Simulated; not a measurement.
# Co2C: a trial structure relaxed, part 2 of 4

Aim: relax Co2C from this start, AlB2 type (P6/mmm, No. 191), and see where it ends.

DFT PBE, scalar-relativistic, plane waves, PAW. Earlier steps stand in the parts before.

## (3) Rough relaxation on the coarse mesh

Contents of input.yaml:

```yaml
crystal:
  lattice:
    - [3.0786626892, 0.0, 0.0]
    - [-1.5393313446, 2.6662000985, 0.0]
    - [0.0, 0.0, 3.3241374551]
  atoms:
    - { symbol: Co, position: [0.3333333333, 0.6666666667, 0.5], spin: 0.94 }
    - { symbol: Co, position: [0.6666666667, 0.3333333333, 0.5], spin: 0.94 }
    - { symbol: C, position: [0.0, 0.0, 0.0] }
basis:
  ecutwfc: 420
kpoints:
  mp_grid: { grid: [6, 6, 6] }
hamiltonian:
  xc: pbe
scf:
  occupations: { method: gaussian, width: 0.1 }
  lower_state_search: "off"
output:
  forces: true
  stress: true
  eigenvalues: true
  populations: true
magnetization:
  spin_polarized: true
relax:
  adjacent_minimum: "off"
  f_tol: 0.04
  max_steps: 70
  cell: { stress_tol: 0.4 }
```

Run with:

```sh
$ dft run input.yaml --threads 1 --pin off --max-ram 2560MiB --backend cpu --events-out ev --progress --plain --runs-dir out
```

Log:

```text
Warning: RAYON_NUM_THREADS=1 ignored (pool sized by the plan → 1); use --threads N
Engine: dft, x86_64-unknown-linux-gnu
Pseudopotentials: kind: paw
Pseudopotential: Co, paw, valence charge 17, recommended cutoff 420 eV (normal), Co.paw
Pseudopotential: C, paw, valence charge 4, recommended cutoff 420 eV (normal), C.paw
Functional definition: PBE
  parameter kappa = 0.804
  parameter beta = 0.06672455060314922
  exchange = pbe_x(kappa = kappa, mu = beta*pi^2/3)
  correlation = pbe_c(beta = beta)
Crystal: 3 atoms, lattice volume = 27.286 Å³
Basis set: ecut = 420 eV, 551 PW (Γ), exchange–correlation on 48×48×48 points (8 copies of the dense FFT grid, shifted against one another)
Bands: 24, of which v1, the nominal top of the filled ones, is band 19 counted from 1 (18 counted from 0)
Symmetry: 24 space group operations
Space group: P6/mmm (ITA 191), of the structure as read, at distance tolerance 3.0e-5 Å
Magnetic group: BNS 191.233 (UNI 1463), of the structure as read, at distance tolerance 3.0e-5 Å
k-points: 28 of 216
Non-local potential: Co, projectors of the file, l = 0: 3, l = 1: 2, l = 2: 3, l = 3: 1
Non-local potential: C, projectors of the file, l = 0: 2, l = 1: 2, l = 2: 1
PAW form: soft (Blöchl's): semilocal exchange-correlation on the pseudo side does not see the compensation charge
PAW one-centre angular grid: Co, 590 points (default); XC on 64 Gauss nodes
PAW one-centre angular grid: C, 110 points (default); XC on 64 Gauss nodes
Initial density: superposition of atomic densities (chi_scale 0.1, normalization cell, long waves kept (reshape's long-wave potential 0.00 eV rms))
Starting moments: Σ|m| = 1.88 μB on 2 of 3 sites
Initial wavefunctions: pseudopotential atomic-orbital guess
Functional: x = pbe(κ = 0.804, μ = 0.2195149727645171), c = pbe(β = 0.06672455060314922)
SCF iter   1: F=—  HF=-10496.110657 eV  |F-HF|=—  |Δ(HF+E_count)|=         —  Δρ=2.08e-1 (↑1.53e-1 ↓2.08e-1)  dr2=3.38e1  dr2_m=2.88e-1  M=1.087 μB ∫|m|=1.139 μB  β_m=0.30  ethr=3.10e-3  ⟨swp⟩=5.0  Hψ=4925  notcnv=0
preconditioner: auto → none  [metal: Δε(μ)=0.007 eV  Ē_g=8.360 eV  σ=0.100 eV  W_gap=0.04  n_scr=8 (ndim 8)  ℏωp=33.3 eV  f_vac=0.000  D(μ)=3.80/eV (n_scr^D=58)  sad-step TF]
SCF iter   2: F=—  HF=-10493.110762 eV  |F-HF|=—  |Δ(HF+E_count)|=    3.00e0  Δρ=4.92e-2 (↑4.92e-2 ↓4.23e-2)  dr2=7.58e-1  dr2_m=5.69e-2  M=1.301 μB ∫|m|=1.341 μB  β_m=0.30  ethr=3.10e-3  ⟨swp⟩=3.0  Hψ=3344  notcnv=0  defer=18
SCF iter   3: F=—  HF=-10492.755041 eV  |F-HF|=—  |Δ(HF+E_count)|=   3.56e-1  Δρ=2.15e-2 (↑1.63e-2 ↓2.15e-2)  dr2=1.75e-1  dr2_m=2.12e-2  M=1.430 μB ∫|m|=1.444 μB  β_m=1.00  ethr=1.99e-3  ⟨swp⟩=2.3  Hψ=2510  notcnv=0  defer=21
SCF iter   4: F=—  HF=-10492.674611 eV  |F-HF|=—  |Δ(HF+E_count)|=   8.04e-2  Δρ=7.97e-3 (↑7.97e-3 ↓7.38e-3)  dr2=2.11e-2  dr2_m=6.45e-3  M=1.475 μB ∫|m|=1.503 μB  β_m=1.00  ethr=4.60e-4  ⟨swp⟩=2.3  Hψ=2728  notcnv=0  defer=21
SCF iter   5: F=—  HF=-10492.675174 eV  |F-HF|=—  |Δ(HF+E_count)|=   5.63e-4  Δρ=4.27e-3 (↑1.91e-3 ↓4.27e-3)  dr2=2.05e-3  dr2_m=1.83e-3  M=1.506 μB ∫|m|=1.539 μB  β_m=1.00  ethr=5.56e-5  ⟨swp⟩=2.0  Hψ=2224  notcnv=0  defer=23
SCF iter   6: F=—  HF=-10492.679164 eV  |F-HF|=—  |Δ(HF+E_count)|=   3.99e-3  Δρ=4.05e-3 (↑2.26e-3 ↓4.05e-3)  dr2=1.16e-3  dr2_m=2.28e-3  M=1.545 μB ∫|m|=1.580 μB  β_m=1.00  ethr=5.39e-6  ⟨swp⟩=2.0  Hψ=1824  notcnv=0  defer=23
SCF iter   7: F=—  HF=-10492.682845 eV  |F-HF|=—  |Δ(HF+E_count)|=   3.68e-3  Δρ=3.35e-3 (↑2.31e-3 ↓3.35e-3)  dr2=2.80e-4  dr2_m=1.99e-3  M=1.581 μB ∫|m|=1.619 μB  β_m=1.00  ethr=3.04e-6  ⟨swp⟩=2.2  Hψ=2200  notcnv=0  defer=23
SCF iter   8: F=—  HF=-10492.685638 eV  |F-HF|=—  |Δ(HF+E_count)|=   2.79e-3  Δρ=3.59e-3 (↑3.59e-3 ↓2.66e-3)  dr2=1.69e-4  dr2_m=2.42e-3  M=1.624 μB ∫|m|=1.662 μB  β_m=1.00  ethr=7.38e-7  ⟨swp⟩=2.2  Hψ=2117  notcnv=0  defer=23
SCF iter   9: F=—  HF=-10492.687912 eV  |F-HF|=—  |Δ(HF+E_count)|=   2.27e-3  Δρ=3.13e-3 (↑3.13e-3 ↓2.19e-3)  dr2=1.98e-4  dr2_m=1.74e-3  M=1.658 μB ∫|m|=1.698 μB  β_m=1.00  ethr=4.44e-7  ⟨swp⟩=2.5  Hψ=2048  notcnv=0  defer=23
SCF iter  10: F=—  HF=-10492.690077 eV  |F-HF|=—  |Δ(HF+E_count)|=   2.16e-3  Δρ=2.74e-3 (↑2.74e-3 ↓1.87e-3)  dr2=1.79e-4  dr2_m=1.31e-3  M=1.687 μB ∫|m|=1.729 μB  β_m=1.00  ethr=4.44e-7  ⟨swp⟩=2.2  Hψ=1852  notcnv=0  defer=23
SCF iter  11: F=—  HF=-10492.691926 eV  |F-HF|=—  |Δ(HF+E_count)|=   1.85e-3  Δρ=2.24e-3 (↑8.98e-4 ↓2.24e-3)  dr2=4.11e-4  dr2_m=5.81e-4  M=1.703 μB ∫|m|=1.749 μB  β_m=0.30  ethr=4.44e-7  ⟨swp⟩=2.1  Hψ=2388  notcnv=0  defer=23
Mixer restart at iter 11: flushing history
spin-set hold released at iteration 11 (site moments contracting): the magnetisation degrees of freedom join the quasi-Newton model from the next iteration; the mixer history was flushed
SCF iter  12: F=—  HF=-10492.694323 eV  |F-HF|=—  |Δ(HF+E_count)|=   2.40e-3  Δρ=4.05e-3 (↑4.05e-3 ↓2.13e-3)  dr2=1.32e-3  dr2_m=2.31e-3  M=1.732 μB ∫|m|=1.776 μB  β_m=0.65  ethr=4.44e-7  ⟨swp⟩=2.0  Hψ=2379  notcnv=0  defer=23
SCF iter  13: F=—  HF=-10492.698255 eV  |F-HF|=—  |Δ(HF+E_count)|=   3.93e-3  Δρ=6.37e-3 (↑1.41e-3 ↓6.37e-3)  dr2=1.40e-2  dr2_m=2.01e-3  M=1.741 μB ∫|m|=1.797 μB  β_m=0.28  ethr=4.44e-7  ⟨swp⟩=2.8  Hψ=2621  notcnv=0  defer=23
SCF iter  14: F=—  HF=-10492.698381 eV  |F-HF|=—  |Δ(HF+E_count)|=   1.26e-4  Δρ=4.99e-3 (↑4.99e-3 ↓2.23e-3)  dr2=2.74e-3  dr2_m=3.08e-3  M=1.794 μB ∫|m|=1.845 μB  β_m=0.69  ethr=4.44e-7  ⟨swp⟩=2.8  Hψ=2732  notcnv=0  defer=23
SCF iter  15: F=—  HF=-10492.698994 eV  |F-HF|=—  |Δ(HF+E_count)|=   6.13e-4  Δρ=2.33e-3 (↑2.33e-3 ↓9.50e-4)  dr2=4.33e-4  dr2_m=5.87e-4  M=1.826 μB ∫|m|=1.886 μB  β_m=0.60  ethr=4.44e-7  ⟨swp⟩=2.0  Hψ=2304  notcnv=0  defer=23
SCF iter  16: F=—  HF=-10492.699027 eV  |F-HF|=—  |Δ(HF+E_count)|=   3.22e-5  Δρ=5.89e-4 (↑5.89e-4 ↓3.90e-4)  dr2=1.98e-5  dr2_m=5.70e-5  M=1.840 μB ∫|m|=1.905 μB  β_m=0.68  ethr=4.44e-7  ⟨swp⟩=2.2  Hψ=2274  notcnv=0  defer=23
SCF iter  17: F=—  HF=-10492.698922 eV  |F-HF|=—  |Δ(HF+E_count)|=   1.05e-4  Δρ=1.12e-4 (↑1.12e-4 ↓7.98e-5)  dr2=1.10e-6  dr2_m=1.75e-6  M=1.846 μB ∫|m|=1.913 μB  β_m=0.75  ethr=5.22e-8  ⟨swp⟩=2.1  Hψ=1879  notcnv=0  defer=23
SCF iter  18: F=—  HF=-10492.698923 eV  |F-HF|=—  |Δ(HF+E_count)|=   1.14e-6  Δρ=3.90e-5 (↑3.90e-5 ↓3.41e-5)  dr2=3.35e-7  dr2_m=1.81e-7  M=1.846 μB ∫|m|=1.914 μB  β_m=0.79  ethr=2.90e-9  ⟨swp⟩=2.0  Hψ=2396  notcnv=0  defer=23
iter 19 did not close the SCF: its close was put off for a magnetic moment that had not settled (scf_convergence_deferred on its scf_iter line)
SCF iter  19: F=-10492.698923 eV  HF=-10492.698923 eV  |F-HF|=5.46e-8  |Δ(HF+E_count)|=   2.47e-7  Δρ=1.24e-5 (↑1.11e-5 ↓1.24e-5)  dr2=7.10e-8  dr2_m=1.42e-8  M=1.846 μB ∫|m|=1.914 μB  β_m=0.90  ethr=2.63e-10  ⟨swp⟩=5.1  Hψ=5937  notcnv=0
SCF iter  20: F=-10492.698923 eV  HF=-10492.698923 eV  |F-HF|=7.93e-10  |Δ(HF+E_count)|=   9.85e-9  Δρ=3.58e-6 (↑2.81e-6 ↓3.58e-6)  dr2=2.62e-9  dr2_m=1.85e-9  M=1.846 μB ∫|m|=1.914 μB  ethr=1.87e-10  ⟨swp⟩=2.1  Hψ=4314  notcnv=0
SCF 1 converged in 20 iterations: F = -10492.698923 eV  dr2 = 2.62e-9
relax step   1: F+E_penalty+E_count = -10492.69892301 eV  Δ(F+E_penalty+E_count) = +0.000e0 eV  max|allowed force component| = 2.714e-16 eV/Å  Δτ_max = 0.0000 Å  P = +96.601 GPa  Ω = 27.286 Å³  (20 SCF iters, dr2 threshold 1.00e-7 eV, accepted)
[... from here on, the SCF cycles and remarks between the steps are left out ...]
relax step   2: F+E_penalty+E_count = -10494.97997190 eV  Δ(F+E_penalty+E_count) = -2.281e0 eV  max|allowed force component| = 3.701e-16 eV/Å  Δτ_max = 0.0000 Å  P = +49.444 GPa  Ω = 29.305 Å³  energy of the carried Pulay correction = -6.246e-3 eV  (10 SCF iters, dr2 threshold 3.00e-7 eV, accepted)
relax step   3: F+E_penalty+E_count = -10496.41168747 eV  Δ(F+E_penalty+E_count) = -1.432e0 eV  max|allowed force component| = 2.591e-16 eV/Å  Δτ_max = 0.0000 Å  P = +20.379 GPa  Ω = 30.308 Å³  energy of the carried Pulay correction = -9.274e-3 eV  (9 SCF iters, dr2 threshold 3.00e-7 eV, accepted)
relax step   4: F+E_penalty+E_count = -10497.09636480 eV  Δ(F+E_penalty+E_count) = -6.847e-1 eV  max|allowed force component| = 2.591e-16 eV/Å  Δτ_max = 0.0000 Å  P = +7.194 GPa  Ω = 30.274 Å³  energy of the carried Pulay correction = -9.291e-3 eV  (10 SCF iters, dr2 threshold 3.00e-7 eV, accepted)
relax step   5: F+E_penalty+E_count = -10497.51311350 eV  Δ(F+E_penalty+E_count) = -4.167e-1 eV  max|allowed force component| = 1.141e-16 eV/Å  Δτ_max = 0.0000 Å  P = +1.114 GPa  Ω = 29.647 Å³  energy of the carried Pulay correction = -7.592e-3 eV  (10 SCF iters, dr2 threshold 3.00e-7 eV, accepted)
relax step   6: F+E_penalty+E_count = -10497.75128188 eV  Δ(F+E_penalty+E_count) = -2.382e-1 eV  max|allowed force component| = 6.476e-17 eV/Å  Δτ_max = 0.0000 Å  P = +0.460 GPa  Ω = 28.688 Å³  energy of the carried Pulay correction = -4.851e-3 eV  (15 SCF iters, dr2 threshold 3.00e-7 eV, accepted)
relax step   7: F+E_penalty+E_count = -10497.80463288 eV  Δ(F+E_penalty+E_count) = -5.335e-2 eV  max|allowed force component| = 8.327e-17 eV/Å  Δτ_max = 0.0000 Å  P = -5.045 GPa  Ω = 28.527 Å³  energy of the carried Pulay correction = -4.430e-3 eV  (10 SCF iters, dr2 threshold 3.00e-7 eV, accepted)
relax step   8: F+E_penalty+E_count = -10497.81322985 eV  Δ(F+E_penalty+E_count) = -8.597e-3 eV  max|allowed force component| = 1.083e-16 eV/Å  Δτ_max = 0.0000 Å  P = +1.018 GPa  Ω = 27.959 Å³  energy of the carried Pulay correction = -2.699e-3 eV  (8 SCF iters, dr2 threshold 3.00e-7 eV, accepted)
relax step   9: F+E_penalty+E_count = -10497.81323451 eV  Δ(F+E_penalty+E_count) = -4.665e-6 eV  max|allowed force component| = 1.110e-16 eV/Å  Δτ_max = 0.0000 Å  P = +0.007 GPa  Ω = 28.046 Å³  energy of the carried Pulay correction = -2.966e-3 eV  (7 SCF iters, dr2 threshold 3.00e-7 eV, accepted)
relax step  10: F+E_penalty+E_count = -10498.08131221 eV  Δ(F+E_penalty+E_count) = -2.681e-1 eV  max|allowed force component| = 1.295e-16 eV/Å  Δτ_max = 0.0000 Å  P = +13.700 GPa  Ω = 28.046 Å³  stress off target by 2.00e1 GPa  SCF on the basis re-selected at this cell (its energy is not comparable with the rows above)  (10 SCF iters)
relax step  11: F+E_penalty+E_count = -10498.17146932 eV  Δ(F+E_penalty+E_count) = -9.016e-2 eV  max|allowed force component| = 3.701e-17 eV/Å  Δτ_max = 0.0000 Å  P = +6.191 GPa  Ω = 28.779 Å³  energy of the carried Pulay correction = -1.818e-3 eV  (8 SCF iters, dr2 threshold 3.00e-7 eV, accepted)
relax step  12: F+E_penalty+E_count = -10498.19485256 eV  Δ(F+E_penalty+E_count) = -2.338e-2 eV  max|allowed force component| = 5.551e-17 eV/Å  Δτ_max = 0.0000 Å  P = +0.570 GPa  Ω = 29.810 Å³  energy of the carried Pulay correction = -5.190e-3 eV  (8 SCF iters, dr2 threshold 3.00e-7 eV, accepted)
relax step  13: F+E_penalty+E_count = -10498.19433162 eV  Δ(F+E_penalty+E_count) = +5.209e-4 eV  max|allowed force component| = 3.701e-17 eV/Å  Δτ_max = 0.0000 Å  P = -0.449 GPa  Ω = 29.986 Å³  energy of the carried Pulay correction = -5.905e-3 eV  (7 SCF iters, dr2 threshold 3.00e-7 eV, accepted)
relax step  14: F+E_penalty+E_count = -10498.19478506 eV  Δ(F+E_penalty+E_count) = -4.534e-4 eV  max|allowed force component| = 2.005e-17 eV/Å  Δτ_max = 0.0000 Å  P = +0.000 GPa  Ω = 29.906 Å³  energy of the carried Pulay correction = -5.579e-3 eV  (6 SCF iters, dr2 threshold 3.00e-7 eV, accepted)
relax step  15: F+E_penalty+E_count = -10498.20123907 eV  Δ(F+E_penalty+E_count) = -6.454e-3 eV  max|allowed force component| = 1.388e-17 eV/Å  Δτ_max = 0.0000 Å  P = +0.053 GPa  Ω = 29.906 Å³  stress off target by 2.02e-1 GPa  SCF on the basis re-selected at this cell (its energy is not comparable with the rows above)  (8 SCF iters)
basis re-selected at this cell: Δ(F+E_penalty+E_count) = -6.454e-3 eV, ΔP = +0.052 GPa vs the last step (what re-selecting the basis moved, of the pressure what is left beyond the Pulay correction that the steps carried, after the strain that the cell walked since its last selection, with what the two solves' SCF thresholds leave and, on support functions, any second-order correction that the steps lacked; it is no measure of the basis error at this ecutwfc). The dense FFT grid was sized anew with the basis: this SCF ran on 27×27×18 points, the steps before it on 25×25×18, so part of this shift can come from that change (see relax.cell in the input reference). This SCF's stress stands 2.02e-1 GPa from its target on what of the cell is left free (relax.cell.stress_tol is 4.00e-1 GPa) and its largest allowed force component is 1.39e-17 eV/Å (relax.f_tol is 4.00e-2 eV/Å): within both. The SCF that opened basis_selection 3 on the relax_step rows held site moments apart from the step before it or from the last such SCF, and the relaxation stands in the state that it held: that need not be the state that the run set out in. Its row bears moments_apart
SCF converged after 8 iterations
Magnetization: 3.4646 μB (20.7323 up, 17.2677 down)
Absolute magnetization: 3.5524 μB (∫|ρ↑−ρ↓|, with the PAW one-centre terms)
Spin contamination: 0.0508 ħ² per cell (⟨S²⟩ above its minimum at these occupations)
Per-site moments (μB) at R_I (Å): [(1.6798351476602784, 0.8943472457933962), (1.679835147660279, 0.8943472457933962), (0.036125180073953, 1.010098399174407)]
Free energy (F): -10498.201239 eV
Harris-Foulkes:  -10498.201239 eV  (|F-HF|=5.46e-11)
Internal energy: -10498.181231 eV  (E = F + TS)
E sigma→0 (E₀):  -10498.191235 eV
Entropy (-TS):   -0.020008 eV (-6.669 meV/atom)
Fermi energy:    16.292390 eV
--- Per-component energies (eV) ---
  E_band       = -541.460227
  E_kinetic    = 985.472104
  E_local      = -6599.897450  (includes V_loc(G=0)·N_el)
  E_nonlocal   = 949.669624
  E_hartree    = 2792.460695
  E_xc         = -361.876773
  E_vxc        = -464.429068  (∫ρ·V_xc dr)
  E_paw        = -3136.829036  (= ΣΔE_a)
  E_vpaw       = -997.197552  (= ΣTr[D̂ρ^β])
  E_aug_tail   = 0.000124  (compensation charges beyond the density's cutoff)
  E_ewald      = -5127.180518
  E_smearing   = -0.020008  (= −TS)
  E_closure    = -0.000000  (closes the sum)
  Σ components = -10498.201239   (vs F -10498.201239, Δ=0.00e0)
--- Forces (eV/Å), atoms counted from 1 ---
  atom   1  Co     0.00000000    -0.00000000     0.00000000
  atom   2  Co    -0.00000000     0.00000000    -0.00000000
  atom   3  C      0.00000000     0.00000000     0.00000000
  max |Σ_I F_I| component: 1.16e-18 eV/Å
--- Stress (GPa, compression-positive) ---
        0.180006      -0.000000       0.000000
       -0.000000       0.180006      -0.000000
        0.000000      -0.000000      -0.201717
  P = ⅓ Tr σ = 0.0528 GPa (0.528 kbar)
--- Band table (eV; the first three rows and the last of 56) ---
  k-point 0 ↑: bands = ["-80.0206", "-79.8694", "-43.4789", "-43.4789", "-43.1592", "-43.0629", "-43.0429", "-43.0429", "2.9285", "11.2056", "11.2056", "11.6633", "13.0381", "13.0381", "13.0743", "13.8829", "13.8829", "15.0395", "15.0395", "16.0382", "17.4971", "17.4971", "19.5129", "21.5332"]
  k-point 1 ↑: bands = ["-80.0146", "-79.8641", "-43.4732", "-43.4732", "-43.2118", "-43.1100", "-43.0388", "-43.0388", "3.5244", "11.5156", "11.5156", "11.9596", "12.8642", "12.8642", "13.5775", "13.5775", "13.7232", "14.7310", "14.7310", "16.1356", "17.6144", "17.6144", "17.9450", "22.6628"]
  k-point 2 ↑: bands = ["-80.0027", "-79.8534", "-43.4618", "-43.4618", "-43.3163", "-43.2037", "-43.0305", "-43.0305", "5.2051", "11.2079", "12.2279", "12.2279", "12.2925", "12.2925", "13.4590", "13.4590", "14.0754", "14.0754", "15.1986", "15.4520", "17.7916", "17.7916", "18.0533", "25.3543"]
  k-point 27 ↓: bands = ["-77.8802", "-77.8802", "-41.5553", "-41.2859", "-41.2859", "-41.2718", "-41.2718", "-40.9852", "7.3649", "10.8139", "11.9219", "11.9219", "14.2450", "14.2450", "14.7405", "14.8098", "16.5133", "16.8387", "16.8387", "17.8014", "17.8821", "17.8821", "21.3727", "21.3727"]
--- Relaxed structure (13 steps of the walk, 13 accepted, 2 SCFs on fresh bases) ---
  F+E_penalty+E_count = -10498.20123907 eV   max|allowed force component| = 1.388e-17 eV/Å   (the final SCF, on the basis selected at the relaxed cell)
  cell:  # Å, volume = 29.9058 Å³
    - [3.75528453169322, 3.90619300179059e-33, 9.026916600776575e-34]
    - [-1.87764226584661, 3.2521718028850777, 1.172024677150613e-34]
    - [9.746670748354845e-34, 7.088487816985343e-34, 2.4487233919379565]
  atoms:
    - { symbol: Co, position: [0.3333333333333333, 0.6666666666666666, 0.49999999999999994] }
    - { symbol: Co, position: [0.6666666666666666, 0.3333333333333333, 0.49999999999999994] }
    - { symbol: C, position: [-7.51185152160623e-34, -3.335852955763205e-35, -3.2944368572595385e-83] }
--- Löwdin populations: 3 sites ---
  site symbol       q [e]    m [muB]
     0     Co     16.4204     1.7122
     1     Co     16.4204     1.7122
     2      C      4.8863     0.0700
  spilling = 0.007183 (of n_electrons = 38.000000)
```

It took 46 s on 1 thread of Intel Xeon Platinum 8488C (Sapphire Rapids), shared host; peak memory 0.35 GiB.

The steps of the relaxation:

| step | energy from step 1 (eV/cell) | largest force component (eV/Å) | pressure (GPa) | volume (Å³) |
| --- | --- | --- | --- | --- |
| 1 | 0.0000 | 0.0000 | 96.60 | 27.29 |
| 2 | -2.2810 | 0.0000 | 49.44 | 29.31 |
| 3 | -3.7128 | 0.0000 | 20.38 | 30.31 |
| 4 | -4.3974 | 0.0000 | 7.19 | 30.27 |
| 5 | -4.8142 | 0.0000 | 1.11 | 29.65 |
| 6 | -5.0524 | 0.0000 | 0.46 | 28.69 |
| 7 | -5.1057 | 0.0000 | -5.04 | 28.53 |
| 8 | -5.1143 | 0.0000 | 1.02 | 27.96 |
| 9 | -5.1143 | 0.0000 | 0.01 | 28.05 |
| 10 | -5.3824 | 0.0000 | 13.70 | 28.05 |
| 11 | -5.4725 | 0.0000 | 6.19 | 28.78 |
| 12 | -5.4959 | 0.0000 | 0.57 | 29.81 |
| 13 | -5.4954 | 0.0000 | -0.45 | 29.99 |
| 14 | -5.4959 | 0.0000 | 0.00 | 29.91 |
| 15 | -5.5023 | 0.0000 | 0.05 | 29.91 |

Step 1 is the start. Steps 10, 15 each repeat the geometry before them on a plane-wave basis chosen anew, so the energy can jump there without any move.

|  | before | after | change |
| --- | --- | --- | --- |
| a (Å) | 3.079 | 3.755 | +22.0 % |
| b (Å) | 3.079 | 3.755 | +22.0 % |
| c (Å) | 3.324 | 2.449 | -26.3 % |
| volume (Å³/atom) | 9.10 | 9.97 | +9.6 % |
| shortest distance (Å) | 1.777 | 2.168 | +22.0 % |
| space group (0.01 Å) | P6/mmm | P6/mmm | same |

The run keeps the 24 symmetry operations of the start, so it could not have lowered the symmetry.

By site:

```csv
atom,moment in the atom's sphere (μB),Löwdin electrons
Co1,1.68,16.42
Co2,1.68,16.42
C3,0.04,4.89
```

The Löwdin counts miss 0.27 of the 38 electrons, which the atomic orbitals do not span, so they are no charges.

(Part 2 of 4 ends here.)
